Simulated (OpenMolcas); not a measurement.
**Cl: a chain of runs**

We compute a series of 9 runs (ROHF/cc-pVDZ, CASSCF(7,4)/cc-pVDZ, CASPT2(7,4)/cc-pVDZ, CASPT2[IPEA 0](7,4)/cc-pVDZ, SC-NEVPT2(7,4)/cc-pVDZ, PC-NEVPT2(7,4)/cc-pVDZ, MC-PDFT[tPBE](7,4)/cc-pVDZ, MC-PDFT[ftPBE](7,4)/cc-pVDZ, and more) of Cl. 

Program for the calculation: OpenMolcas 26.06.

88 further runs of the same task are left out: 88 set aside as unsound or not needed.

**1. The energy at ROHF/cc-pVDZ (run 1)**

Input file struct.xyz:

```xyz
1

Cl     0.000000     0.000000     0.000000
```

Input file step1.input:

```
&gateway
 baslib=$CurrDir
 coord=struct.xyz
 basis=cc-pVDZ
 group=NoSym

&seward

&scf
 uhf
 spin=2
 prorbitals=1

&rasscf
 fileorb=$Project.UnaOrb
 spin=2
 nactel=1 0 0
 inactive=8
 ras2=1
 outorbitals=Canonical
 orblisting=Nothing
```

The basis set cc-pVDZ is read from a file made from the Basis Set Exchange's data (not shown).

The run is started by

```sh
$ export MOLCAS_MEM=1860
$ pymolcas step1.input > step1.log
```

The program printed:

```text
--- Start Module: gateway ---
[...]
--- Stop Module: gateway /rc=_RC_ALL_IS_WELL_ ---
[...]
      Basis functions           18
[...]
--- Start Module: scf ---
[...]
       Convergence after   8 Iterations
[...]
::    Total SCF energy                               -459.4711434860
[...]
      Total spin, S                                     0.5028293575
[...]
--- Stop Module: scf /rc=_RC_ALL_IS_WELL_ ---
--- Start Module: rasscf ---
[...]
      Number of active orbitals                  1
[...]
      Spin quantum number                      0.5
[...]
      Active orbitals                            1
[...]
      Number of CSFs                             1
[...]
      Number of root(s) required                 1
[...]
      Convergence after  6 iterations
[...]
      printout of CI-coefficients larger than  0.05 for root  1
      energy=    -459.467181
      conf/sym  1     Coeff  Weight
             1  u   1.00000 1.00000
      Natural orbitals and occupation numbers for root  1
      sym 1:   1.000000
      ************************************************************************************************************************
      *                                                    Final results                                                     *
[...]
::    RASSCF root number  1 Total energy:   -459.46718059
[...]
      Total electronic charge=   17.000000
      Total            charge=   -0.000000
[...]
      Dipole Moment (debye):
      Origin of the operator (angstrom)=    0.0000    0.0000    0.0000
                   X=  8.6750E-16               Y=  6.1007E-16               Z=  1.5077E-16           Total=  1.0712E-15
      Quadrupole Moment (debye*angstrom):
[...]
--- Stop Module: rasscf /rc=_RC_ALL_IS_WELL_ ---
[...]
```

Wall time 2.2 s (1 thread of Intel Xeon Platinum 8375C at 2.90GHz (Ice Lake), shared host); peak memory 0.37 GiB.

**2. The Cl atom: the energy at CASSCF(7,4)/cc-pVDZ (run 2)**

struct.xyz is that of step 1.

Input file step2.inp:

```
&GATEWAY
  BASLIB=$CurrDir
  COORD=struct.xyz
  BASIS=cc-pVDZ
  GROUP=NoSym

&SEWARD

&RASSCF
  FILEORB=$CurrDir/step1.RasOrb
  SPIN=2
  NACTEL=7 0 0
  INACTIVE=5
  RAS2=4
  ORBLISTING=Nothing
  ORBAPPEAR=Compact
```

The basis set cc-pVDZ is read from a file made from the Basis Set Exchange's data (not shown).

Run the same way, it converges to -459.46718 Eh (log not shown).

Runs 3 to 8 aren't shown in full; the table further down has their settings and results.

**3. The Cl atom: the energy at MRCI(7,4)/cc-pVDZ (run 9)**

struct.xyz is that of step 2.

Input file step9.inp:

```
* Cl MRCI
>>> EXPORT MOLCAS_PRINT=2

&GATEWAY
  BasLib=$CurrDir
  Coord=struct.xyz
  Basis=cc-pVDZ
  Group=NoSym

&SEWARD

&RASSCF
  FileOrb=$CurrDir/step2.RasOrb
  Spin=2
  Nactel=7 0 0
  Inactive=5
  Ras2=4
  OrbListing=Nothing
  OrbAppear=Compact

&MOTRA
  LumOrb
  Frozen=5

&GUGA
  Electrons=7
  Spin=2
  Inactive=0
  Active=4
  CIAll=1

&MRCI
  SDCI
```

The basis set cc-pVDZ is read from a file made from the Basis Set Exchange's data (not shown).

Run the same way, it converges to -459.59409 Eh (log not shown).

**4. All runs side by side**

```csv
run,level,active rule,inactive,energy (Eh),dipole moment (D) of the reference,wall time
1,ROHF/cc-pVDZ,–,–,-459.467181,0.00,2.2 s
2,"CASSCF(7,4)/cc-pVDZ",full valence,5,-459.467181,0.00,1.6 s
3,"CASPT2(7,4)/cc-pVDZ",full valence,5,-459.582362,0.00,1.7 s
4,"CASPT2[IPEA 0](7,4)/cc-pVDZ",full valence,5,-459.585808,0.00,1.7 s
5,"SC-NEVPT2(7,4)/cc-pVDZ",full valence,5,-459.568001,0.00,1.7 s
6,"PC-NEVPT2(7,4)/cc-pVDZ",full valence,5,-459.568565,0.00,1.7 s
7,"MC-PDFT[tPBE](7,4)/cc-pVDZ",full valence,5,-459.941012,0.00,1.9 s
8,"MC-PDFT[ftPBE](7,4)/cc-pVDZ",full valence,5,-460.030545,0.00,1.8 s
9,"MRCI(7,4)/cc-pVDZ",full valence,5,-459.594087,0.00,1.8 s
```

**5. Summary of results**

| quantity | value |
| --- | --- |
| Cl atom, run 9: total energy | -459.59409 Eh |
| Cl atom, run 9: dipole moment (CASSCF density) | 0.00 D |

What this shows: Below the ROHF energy at the same shape and in the same basis (cc-pVDZ): CASSCF(7,4) +0.0 mEh; CASPT2(7,4) -115.2 mEh; CASPT2[IPEA 0](7,4) -118.6 mEh; SC-NEVPT2(7,4) -100.8 mEh; PC-NEVPT2(7,4) -101.4 mEh; MRCI(7,4) -126.9 mEh. Active-space methods hold only the correlation inside their space unless a perturbation or CI step follows. All runs together took 16 s, the longest 2.2 s.
